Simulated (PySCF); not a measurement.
# CHF₂I: NMR shieldings, spin-spin couplings, relativistic core levels

What do calculations give for the NMR shieldings, spin-spin couplings, relativistic core levels of CHF₂I (`FC(F)I`)?

Computed with PySCF 2.14.0 and routines of our own; the level stands in each step. Atoms count from 0.

## 1. The system as given

5 atoms, charge 0, multiplicity 1; geometry from: GFN2-xTB.

## 2. Optimising the geometry at PBE0-D3(BJ)/def2-SVP

Job settings and geometry (Å):

```
{"job": {"xc": "PBE0", "basis": "def2-SVP", "d3": "d3bj", "grid": 1, "maxiter": 30, "kind": "geom"}, "charge": 0, "multiplicity": 1}
F     -0.598831    -0.839395    -0.920482
C     -0.174494     0.049182    -0.025329
F     -0.699830    -0.275684     1.153417
I      1.986151     0.014638     0.089829
H     -0.504375     1.054111    -0.314620
```

On the command line:

```bash
OMP_NUM_THREADS=1 python heavy_run.py task.json out
```

The driver reads the jobs from task.json and runs them one after another.

Standard output:

```text
step   0  E = -535.67437826  max force = 0.008881
step   1  E = -535.67457682  max force = 0.003319
step   2  E = -535.67462814  max force = 0.001094
step   3  E = -535.67463208  max force = 0.000197
optimisation converged
```

Wall time 9.9 s (1 thread of Arm Neoverse V1, shared host); peak memory 0.32 GiB.

Step by step:

```csv
step,energy from step 0 (eV),largest force component (eV/Å)
0,0.0000,0.4567
1,-0.0054,0.1707
2,-0.0068,0.0563
3,-0.0069,0.0101
```

Distances of close pairs at the start and the end, largest changes first:

```csv
bond,before (Å),after (Å),change (Å)
C1–I3,2.164,2.175,+0.011
F0–C1,1.331,1.326,-0.005
C1–F2,1.331,1.326,-0.005
C1–H4,1.097,1.101,+0.004
```

The final coordinates are the input of the step that follows.

```csv
at the end point,value
point group (found at 0.08 Å tolerance),Cs
"rotational constants (GHz, main isotopes)","10.280, 2.064, 1.777"
dipole moment (D),1.32
```

## 3. NMR shieldings: PBE0/pcJ-1 I:dyall-v2z, spin–orbit

Job settings and geometry (Å):

```
{"job": {"kind": "hnmr", "xc": "PBE0", "basis": {"default": "pcJ-1", "I": "dyall-v2z"}, "rel": "so"}, "charge": 0, "multiplicity": 1}
F     -0.601410    -0.843181    -0.920273
C     -0.188826     0.040276    -0.022326
F     -0.693208    -0.276229     1.162485
I      1.983488     0.024359     0.076422
H     -0.491422     1.057627    -0.313492
```

With the program's defaults for keys left out, this is: PBE0/pcJ-1 I:dyall-v2z GIAO NMR shielding, X2C with spin-orbit coupling, screened-nuclear two-electron part, Gaussian nuclei, gas phase.

Standard output:

```text
spin-free SCF
coarse grid: 26280 points
cycle   1  E = -7353.5769384809  dE =  2.149e-01  |g| = 7.537e-01  |ddm| = 1.957e+00
cycle   2  E = -7353.4313337855  dE =  1.456e-01  |g| = 1.188e+00  |ddm| = 1.087e+00
cycle   3  E = -7353.6736626433  dE = -2.423e-01  |g| = 4.207e-02  |ddm| = 6.966e-01
cycle   4  E = -7353.6737765170  dE = -1.139e-04  |g| = 3.544e-02  |ddm| = 7.616e-02
cycle   5  E = -7353.6740832494  dE = -3.067e-04  |g| = 7.108e-03  |ddm| = 4.149e-02
cycle   6  E = -7353.6740920185  dE = -8.769e-06  |g| = 1.765e-03  |ddm| = 7.593e-03
final grid: 53832 points
cycle   7  E = -7353.6747308337  dE = -3.854e-06  |g| = 3.825e-03  |ddm| = 2.492e-03
cycle   8  E = -7353.6747307594  dE =  7.436e-08  |g| = 1.843e-03  |ddm| = 2.255e-03
cycle   9  E = -7353.6747309389  dE = -1.796e-07  |g| = 1.089e-03  |ddm| = 1.694e-03
cycle  10  E = -7353.6747310963  dE = -1.574e-07  |g| = 3.276e-04  |ddm| = 6.968e-04
cycle  11  E = -7353.6747311108  dE = -1.455e-08  |g| = 1.383e-05  |ddm| = 1.906e-04
cycle  12  E = -7353.6747311109  dE = -5.184e-11  |g| = 3.315e-06  |ddm| = 1.805e-05
converged SCF energy = -7353.6747311109
two-component SCF
cycle   1  E = -7352.7418136803  dE = -7.353e+03  |FDS-SDF| = 1.219e+02
cycle   2  E = -7354.9089850551  dE = -2.167e+00  |FDS-SDF| = 3.992e-01
cycle   3  E = -7354.9099067775  dE = -9.217e-04  |FDS-SDF| = 1.546e-02
cycle   4  E = -7354.9099838897  dE = -7.711e-05  |FDS-SDF| = 8.175e-03
cycle   5  E = -7354.9099971261  dE = -1.324e-05  |FDS-SDF| = 2.552e-03
cycle   6  E = -7354.9100039544  dE = -6.828e-06  |FDS-SDF| = 1.082e-03
cycle   7  E = -7354.9100047305  dE = -7.761e-07  |FDS-SDF| = 4.201e-04
cycle   8  E = -7354.9100047961  dE = -6.566e-08  |FDS-SDF| = 7.773e-05
cycle   9  E = -7354.9100047975  dE = -1.334e-09  |FDS-SDF| = 2.690e-05
converged, E = -7354.9100047975

Field gradients (au) and densities at the nuclei (bohr^-3)
atom        Vxx        Vyy        Vzz        centre      nuclear mean
  0 F     -1.3439    -1.5446     2.8884        449.628        449.608
  1 C      0.0971     0.3047    -0.4018        125.857        125.855
  2 F     -1.3450    -1.5449     2.8899        449.628        449.609
  3 I     -5.9145    -5.9764    11.8910     246058.585     238252.599
  4 H     -0.1230    -0.1340     0.2570          0.479          0.479
without picture change
  3 I                           12.9016                    537970.942

Core orbital energies (eV)
atom   shell        mean    spread
  3 I  1s       -33019.038   0.000
  3 I  2s        -5126.399   0.000
  3 I  3s        -1045.397   0.000
  3 I  4s         -187.852   0.000
  3 I  5s          -19.632   0.000
  3 I  2p1/2     -4806.221   0.000
  3 I  2p3/2     -4508.033   0.036
  3 I  3p1/2      -912.885   0.000
  3 I  3p3/2      -856.186   0.104
  3 I  4p1/2      -141.039   0.000
  3 I  4p3/2      -129.948   0.262
  3 I  3d3/2      -623.459   0.103
  3 I  3d5/2      -611.696   0.134
  3 I  4d3/2       -54.257   0.322
  3 I  4d5/2       -52.494   0.430

Shielding tensors (ppm)
atom      isotropic    diamagn.    paramagn.     s11        s22        s33       span
  0 F       249.32      469.27     -219.95     141.39     275.87     330.69     189.30
  1 C       101.14      237.83     -136.69      59.93      90.29     153.20      93.27
  2 F       249.28      469.28     -220.00     141.40     276.05     330.40     189.00
  3 I      4434.12     5086.02     -651.90    3209.58    3771.30    6321.47    3111.90
  4 H        23.85       26.41       -2.56      19.58      21.37      30.59      11.01
```

Wall time 95 s (1 thread of Arm Neoverse V1, shared host); peak memory 1.1 GiB.

Key values:

```csv
quantity,value
energy from spin-orbit coupling,-1.2353 Eh
```

The fields below are evaluated on a grid from the run's orbitals.

Frontier orbitals at PBE0/dyall-v2z+pcJ-1, with the share of their density that lies nearest to each atom:

```csv
orbital,energy (eV),lies on
HOMO,-7.55,I3 92 %
LUMO,-1.39,I3 53 %; C1 31 %; H4 7 %
```

ELF in a plane through or near 2 of the atoms.

Ten even steps from '0' (0.00) to '9' (0.87):
```
0000000000000000000000000000
0000000000000000000000000000
0000000000000000000000000000
0000001111000011100000000000
0000145665200256532000000000
0001368887300489874200000000
0012589999600597698400000000
0013699888710393598510000000
0014675333543378986300000000
0014653674377644310000000000
0014653674377645310000000000
0014775334543378886300000000
0013699988710397898510000000
0012589999600596598400000000
0001367887300489874200000000
0000145665200256532000000000
0000001111000011100000000000
0000000000000000000000000000
0000000000000000000000000000
0000000000000000000000000000
```
The map spans 9.2 Å across and 7.4 Å up, centred on the molecule. Atoms in the plane (x, y in Å): F0 (0.7, -1.1), F2 (0.7, 1.1).

On the surface of density 0.002 e/bohr³ the electrostatic potential runs from -0.42 V near F2 to 1.71 V near H4.

## 4. Spin-spin couplings: PBE0/pcJ-1 I:dyall-v2z, spin–orbit

Job settings and geometry (Å):

```
{"job": {"kind": "hj", "xc": "PBE0", "basis": {"default": "pcJ-1", "I": "dyall-v2z"}, "rel": "so", "atoms": [3]}, "charge": 0, "multiplicity": 1}
F     -0.601410    -0.843181    -0.920273
C     -0.188826     0.040276    -0.022326
F     -0.693208    -0.276229     1.162485
I      1.983488     0.024359     0.076422
H     -0.491422     1.057627    -0.313492
```

With the program's defaults for keys left out, this is: PBE0/pcJ-1 I:dyall-v2z indirect spin-spin coupling, X2C with spin-orbit coupling, screened-nuclear two-electron part, Gaussian nuclei, gas phase.

Standard output:

```text
spin-free SCF
coarse grid: 26280 points
cycle   1  E = -7353.5769384809  dE =  2.149e-01  |g| = 7.537e-01  |ddm| = 1.957e+00
cycle   2  E = -7353.4313337855  dE =  1.456e-01  |g| = 1.188e+00  |ddm| = 1.087e+00
cycle   3  E = -7353.6736626433  dE = -2.423e-01  |g| = 4.207e-02  |ddm| = 6.966e-01
cycle   4  E = -7353.6737765170  dE = -1.139e-04  |g| = 3.544e-02  |ddm| = 7.616e-02
cycle   5  E = -7353.6740832494  dE = -3.067e-04  |g| = 7.108e-03  |ddm| = 4.149e-02
cycle   6  E = -7353.6740920185  dE = -8.769e-06  |g| = 1.765e-03  |ddm| = 7.593e-03
final grid: 53832 points
cycle   7  E = -7353.6747308337  dE = -3.854e-06  |g| = 3.825e-03  |ddm| = 2.492e-03
cycle   8  E = -7353.6747307594  dE =  7.436e-08  |g| = 1.843e-03  |ddm| = 2.255e-03
cycle   9  E = -7353.6747309389  dE = -1.796e-07  |g| = 1.089e-03  |ddm| = 1.694e-03
cycle  10  E = -7353.6747310963  dE = -1.574e-07  |g| = 3.276e-04  |ddm| = 6.968e-04
cycle  11  E = -7353.6747311108  dE = -1.455e-08  |g| = 1.383e-05  |ddm| = 1.906e-04
cycle  12  E = -7353.6747311109  dE = -5.184e-11  |g| = 3.315e-06  |ddm| = 1.805e-05
converged SCF energy = -7353.6747311109
two-component SCF
cycle   1  E = -7352.7418136803  dE = -7.353e+03  |FDS-SDF| = 1.219e+02
cycle   2  E = -7354.9089850551  dE = -2.167e+00  |FDS-SDF| = 3.992e-01
cycle   3  E = -7354.9099067775  dE = -9.217e-04  |FDS-SDF| = 1.546e-02
cycle   4  E = -7354.9099838897  dE = -7.711e-05  |FDS-SDF| = 8.175e-03
cycle   5  E = -7354.9099971261  dE = -1.324e-05  |FDS-SDF| = 2.552e-03
cycle   6  E = -7354.9100039544  dE = -6.828e-06  |FDS-SDF| = 1.082e-03
cycle   7  E = -7354.9100047305  dE = -7.761e-07  |FDS-SDF| = 4.201e-04
cycle   8  E = -7354.9100047961  dE = -6.566e-08  |FDS-SDF| = 7.773e-05
cycle   9  E = -7354.9100047975  dE = -1.334e-09  |FDS-SDF| = 2.690e-05
converged, E = -7354.9100047975

Indirect spin-spin couplings
  i        j     bonds      J/Hz   K/1e19 T2/J   anisotropy/Hz
  3 127I    0  19F    2        9.07        3.98      -411.2
  3 127I    1  13C    1     -204.62     -336.20       126.5
  3 127I    2  19F    2        8.97        3.94      -410.7
  3 127I    4   1H    2       38.30       15.83        63.0
```

It took 77 s on 1 thread of Arm Neoverse V1, shared host; peak memory 0.77 GiB.

From this job:

```csv
quantity,value
energy from spin-orbit coupling,-1.2353 Eh
```

## 5. Relativistic core levels: PBE0/pcJ-1 I:dyall-v2z, spin–orbit

Job settings and geometry (Å):

```
{"job": {"kind": "hxps", "xc": "PBE0", "basis": {"default": "pcJ-1", "I": "dyall-v2z"}, "rel": "so", "holes": [[3, "3d"], [3, "4d"]]}, "charge": 0, "multiplicity": 1}
F     -0.601410    -0.843181    -0.920273
C     -0.188826     0.040276    -0.022326
F     -0.693208    -0.276229     1.162485
I      1.983488     0.024359     0.076422
H     -0.491422     1.057627    -0.313492
```

Method: PBE0/pcJ-1 I:dyall-v2z core ionisation, delta-SCF with one localised hole, X2C with spin-orbit coupling, screened-nuclear two-electron part, Gaussian nuclei, gas phase.

Standard output:

```text
spin-free SCF
coarse grid: 26280 points
cycle   1  E = -7353.5769384809  dE =  2.149e-01  |g| = 7.537e-01  |ddm| = 1.957e+00
cycle   2  E = -7353.4313337855  dE =  1.456e-01  |g| = 1.188e+00  |ddm| = 1.087e+00
cycle   3  E = -7353.6736626433  dE = -2.423e-01  |g| = 4.207e-02  |ddm| = 6.966e-01
cycle   4  E = -7353.6737765170  dE = -1.139e-04  |g| = 3.544e-02  |ddm| = 7.616e-02
cycle   5  E = -7353.6740832494  dE = -3.067e-04  |g| = 7.108e-03  |ddm| = 4.149e-02
cycle   6  E = -7353.6740920185  dE = -8.769e-06  |g| = 1.765e-03  |ddm| = 7.593e-03
final grid: 53832 points
cycle   7  E = -7353.6747308337  dE = -3.854e-06  |g| = 3.825e-03  |ddm| = 2.492e-03
cycle   8  E = -7353.6747307594  dE =  7.436e-08  |g| = 1.843e-03  |ddm| = 2.255e-03
cycle   9  E = -7353.6747309389  dE = -1.796e-07  |g| = 1.089e-03  |ddm| = 1.694e-03
cycle  10  E = -7353.6747310963  dE = -1.574e-07  |g| = 3.276e-04  |ddm| = 6.968e-04
cycle  11  E = -7353.6747311108  dE = -1.455e-08  |g| = 1.383e-05  |ddm| = 1.906e-04
cycle  12  E = -7353.6747311109  dE = -5.184e-11  |g| = 3.315e-06  |ddm| = 1.805e-05
converged SCF energy = -7353.6747311109
two-component SCF
cycle   1  E = -7352.7418136803  dE = -7.353e+03  |FDS-SDF| = 1.219e+02
cycle   2  E = -7354.9089850551  dE = -2.167e+00  |FDS-SDF| = 3.992e-01
cycle   3  E = -7354.9099067775  dE = -9.217e-04  |FDS-SDF| = 1.546e-02
cycle   4  E = -7354.9099838897  dE = -7.711e-05  |FDS-SDF| = 8.175e-03
cycle   5  E = -7354.9099971261  dE = -1.324e-05  |FDS-SDF| = 2.552e-03
cycle   6  E = -7354.9100039544  dE = -6.828e-06  |FDS-SDF| = 1.082e-03
cycle   7  E = -7354.9100047305  dE = -7.761e-07  |FDS-SDF| = 4.201e-04
cycle   8  E = -7354.9100047961  dE = -6.566e-08  |FDS-SDF| = 7.773e-05
cycle   9  E = -7354.9100047975  dE = -1.334e-09  |FDS-SDF| = 2.690e-05
converged, E = -7354.9100047975

Field gradients (au) and densities at the nuclei (bohr^-3)
atom        Vxx        Vyy        Vzz        centre      nuclear mean
  0 F     -1.3439    -1.5446     2.8884        449.628        449.608
  1 C      0.0971     0.3047    -0.4018        125.857        125.855
  2 F     -1.3450    -1.5449     2.8899        449.628        449.609
  3 I     -5.9145    -5.9764    11.8910     246058.585     238252.599
  4 H     -0.1230    -0.1340     0.2570          0.479          0.479
without picture change
  3 I                           12.9016                    537970.942

Core orbital energies (eV)
atom   shell        mean    spread
  3 I  1s       -33019.038   0.000
  3 I  2s        -5126.399   0.000
  3 I  3s        -1045.397   0.000
  3 I  4s         -187.852   0.000
  3 I  5s          -19.632   0.000
  3 I  2p1/2     -4806.221   0.000
  3 I  2p3/2     -4508.033   0.036
  3 I  3p1/2      -912.885   0.000
  3 I  3p3/2      -856.186   0.104
  3 I  4p1/2      -141.039   0.000
  3 I  4p3/2      -129.948   0.262
  3 I  3d3/2      -623.459   0.103
  3 I  3d5/2      -611.696   0.134
  3 I  4d3/2       -54.257   0.322
  3 I  4d5/2       -52.494   0.430

hole in 3d5/2 of atom 3
cycle   1  E = -7331.2722597674  dE = -7.331e+03  |FDS-SDF| = 4.792e+00
cycle   2  E = -7331.5334291481  dE = -2.612e-01  |FDS-SDF| = 3.479e+00
cycle   3  E = -7331.9612873118  dE = -4.279e-01  |FDS-SDF| = 1.899e-01
cycle   4  E = -7331.9636280108  dE = -2.341e-03  |FDS-SDF| = 1.351e-01
cycle   5  E = -7331.9662582692  dE = -2.630e-03  |FDS-SDF| = 1.731e-02
cycle   6  E = -7331.9662916521  dE = -3.338e-05  |FDS-SDF| = 5.405e-03
cycle   7  E = -7331.9662981909  dE = -6.539e-06  |FDS-SDF| = 7.749e-04
cycle   8  E = -7331.9662983474  dE = -1.565e-07  |FDS-SDF| = 1.399e-04
cycle   9  E = -7331.9662983659  dE = -1.848e-08  |FDS-SDF| = 6.676e-05
converged, E = -7331.9662983659
hole in 4d5/2 of atom 3
cycle   1  E = -7352.6171687592  dE = -7.353e+03  |FDS-SDF| = 1.262e+00
cycle   2  E = -7352.7047137537  dE = -8.754e-02  |FDS-SDF| = 1.259e+00
cycle   3  E = -7352.8188422210  dE = -1.141e-01  |FDS-SDF| = 1.215e-01
cycle   4  E = -7352.8204703668  dE = -1.628e-03  |FDS-SDF| = 5.119e-02
cycle   5  E = -7352.8208162914  dE = -3.459e-04  |FDS-SDF| = 1.121e-02
cycle   6  E = -7352.8208332186  dE = -1.693e-05  |FDS-SDF| = 3.540e-03
cycle   7  E = -7352.8208364940  dE = -3.275e-06  |FDS-SDF| = 7.020e-04
cycle   8  E = -7352.8208369880  dE = -4.940e-07  |FDS-SDF| = 2.787e-04
cycle   9  E = -7352.8208371516  dE = -1.636e-07  |FDS-SDF| = 8.326e-05
cycle  10  E = -7352.8208371622  dE = -1.064e-08  |FDS-SDF| = 5.103e-05
converged, E = -7352.8208371622

Core binding energies (eV)
atom   line    delta-SCF   -orbital   splitting
  3 I  3d5/2     624.293     611.70    11.763
  3 I  4d5/2      56.749      52.49     1.763
```

Wall time 85 s (1 thread of Arm Neoverse V1, shared host); peak memory 0.94 GiB.

From this job:

```csv
quantity,value
energy from spin-orbit coupling,-1.2353 Eh
```

## 6. NMR shieldings: PBE0/pcJ-1 I:dyall-v2z, non-relativistic

Job settings and geometry (Å):

```
{"job": {"kind": "hnmr", "xc": "PBE0", "basis": {"default": "pcJ-1", "I": "dyall-v2z"}, "rel": "nr"}, "charge": 0, "multiplicity": 1}
F     -0.601410    -0.843181    -0.920273
C     -0.188826     0.040276    -0.022326
F     -0.693208    -0.276229     1.162485
I      1.983488     0.024359     0.076422
H     -0.491422     1.057627    -0.313492
```

With the program's defaults for keys left out, this is: PBE0/pcJ-1 I:dyall-v2z GIAO NMR shielding, non-relativistic, Gaussian nuclei, gas phase.

Standard output:

```text
non-relativistic SCF
coarse grid: 26280 points
cycle   1  E = -7157.9993572026  dE = -2.446e+02  |g| = 8.533e+00  |ddm| = 3.020e+00
cycle   2  E = -7158.0186612189  dE = -1.930e-02  |g| = 2.493e+00  |ddm| = 1.271e+00
cycle   3  E = -7158.0925736042  dE = -7.391e-02  |g| = 1.292e+00  |ddm| = 1.338e+00
cycle   4  E = -7158.2764807097  dE = -1.839e-01  |g| = 3.809e-01  |ddm| = 7.781e-01
cycle   5  E = -7158.2981932994  dE = -2.171e-02  |g| = 5.769e-02  |ddm| = 2.205e-01
cycle   6  E = -7158.2984917515  dE = -2.985e-04  |g| = 1.514e-02  |ddm| = 5.901e-02
cycle   7  E = -7158.2985398689  dE = -4.812e-05  |g| = 4.748e-03  |ddm| = 2.007e-02
cycle   8  E = -7158.2985446482  dE = -4.779e-06  |g| = 4.621e-04  |ddm| = 4.503e-03
final grid: 53832 points
cycle   9  E = -7158.2986346915  dE = -4.078e-08  |g| = 5.652e-04  |ddm| = 1.144e-03
cycle  10  E = -7158.2986346911  dE =  3.984e-10  |g| = 5.237e-04  |ddm| = 8.688e-04
cycle  11  E = -7158.2986347231  dE = -3.190e-08  |g| = 1.009e-04  |ddm| = 4.423e-04
cycle  12  E = -7158.2986347241  dE = -1.020e-09  |g| = 4.161e-05  |ddm| = 7.921e-05
converged SCF energy = -7158.2986347241
check of the scalar solution
cycle   1  E = -7158.2986347241  dE = -7.158e+03  |FDS-SDF| = 4.161e-05
cycle   2  E = -7158.2986347241  dE = -1.455e-11  |FDS-SDF| = 4.388e-05
converged, E = -7158.2986347241

Field gradients (au) and densities at the nuclei (bohr^-3)
atom        Vxx        Vyy        Vzz        centre      nuclear mean
  0 F     -1.3453    -1.5477     2.8931        444.876        444.850
  1 C      0.1044     0.3018    -0.4062        125.277        125.275
  2 F     -1.3465    -1.5480     2.8945        444.877        444.851
  3 I     -5.0553    -5.1110    10.1663     104143.785     103767.529
  4 H     -0.1232    -0.1333     0.2565          0.479          0.479

Core orbital energies (eV)
atom   shell        mean    spread
  3 I  1s       -31742.048   0.000
  3 I  2s        -4806.538   0.000
  3 I  3s         -977.994   0.000
  3 I  4s         -174.364   0.000
  3 I  5s          -18.397   0.000
  3 I  2p        -4514.296   0.054
  3 I  3p         -854.658   0.154
  3 I  4p         -130.621   0.393
  3 I  3d         -626.136   0.145
  3 I  4d          -55.732   0.466

Shielding tensors (ppm)
atom      isotropic    diamagn.    paramagn.     s11        s22        s33       span
  0 F       244.44      472.28     -227.84     134.93     278.94     319.44     184.51
  1 C        52.58      238.36     -185.77      11.59      71.23      74.93      63.35
  2 F       244.40      472.29     -227.90     134.90     279.14     319.15     184.25
  3 I      3193.55     5503.21    -2309.66    1849.52    2384.34    5346.78    3497.26
  4 H        23.62       26.30       -2.68      19.10      21.02      30.74      11.65
```

It took 28 s on 1 thread of Arm Neoverse V1, shared host; peak memory 0.98 GiB.

## 7. Spin-spin couplings: PBE0/pcJ-1 I:dyall-v2z, non-relativistic

Job settings and geometry (Å):

```
{"job": {"kind": "hj", "xc": "PBE0", "basis": {"default": "pcJ-1", "I": "dyall-v2z"}, "rel": "nr", "atoms": [3]}, "charge": 0, "multiplicity": 1}
F     -0.601410    -0.843181    -0.920273
C     -0.188826     0.040276    -0.022326
F     -0.693208    -0.276229     1.162485
I      1.983488     0.024359     0.076422
H     -0.491422     1.057627    -0.313492
```

Level: PBE0/pcJ-1 I:dyall-v2z indirect spin-spin coupling, non-relativistic, Gaussian nuclei, gas phase.

Standard output:

```text
non-relativistic SCF
coarse grid: 26280 points
cycle   1  E = -7157.9993572026  dE = -2.446e+02  |g| = 8.533e+00  |ddm| = 3.020e+00
cycle   2  E = -7158.0186612189  dE = -1.930e-02  |g| = 2.493e+00  |ddm| = 1.271e+00
cycle   3  E = -7158.0925736042  dE = -7.391e-02  |g| = 1.292e+00  |ddm| = 1.338e+00
cycle   4  E = -7158.2764807097  dE = -1.839e-01  |g| = 3.809e-01  |ddm| = 7.781e-01
cycle   5  E = -7158.2981932994  dE = -2.171e-02  |g| = 5.769e-02  |ddm| = 2.205e-01
cycle   6  E = -7158.2984917515  dE = -2.985e-04  |g| = 1.514e-02  |ddm| = 5.901e-02
cycle   7  E = -7158.2985398689  dE = -4.812e-05  |g| = 4.748e-03  |ddm| = 2.007e-02
cycle   8  E = -7158.2985446482  dE = -4.779e-06  |g| = 4.621e-04  |ddm| = 4.503e-03
final grid: 53832 points
cycle   9  E = -7158.2986346915  dE = -4.078e-08  |g| = 5.652e-04  |ddm| = 1.144e-03
cycle  10  E = -7158.2986346911  dE =  3.984e-10  |g| = 5.237e-04  |ddm| = 8.688e-04
cycle  11  E = -7158.2986347231  dE = -3.190e-08  |g| = 1.009e-04  |ddm| = 4.423e-04
cycle  12  E = -7158.2986347241  dE = -1.020e-09  |g| = 4.161e-05  |ddm| = 7.921e-05
converged SCF energy = -7158.2986347241
two-component SCF
cycle   1  E = -7158.2986347241  dE = -7.158e+03  |FDS-SDF| = 4.161e-05
cycle   2  E = -7158.2986347241  dE = -3.365e-11  |FDS-SDF| = 4.388e-05
converged, E = -7158.2986347241

Indirect spin-spin couplings
  i        j     bonds      J/Hz   K/1e19 T2/J   anisotropy/Hz
  3 127I    0  19F    2       50.52       22.18      -429.3
  3 127I    1  13C    1     -181.35     -297.97       288.5
  3 127I    2  19F    2       50.38       22.12      -429.1
  3 127I    4   1H    2       33.14       13.69        51.5
```

It took 57 s on 1 thread of Arm Neoverse V1, shared host; peak memory 0.73 GiB.

(Continued in part 2 of 2.)
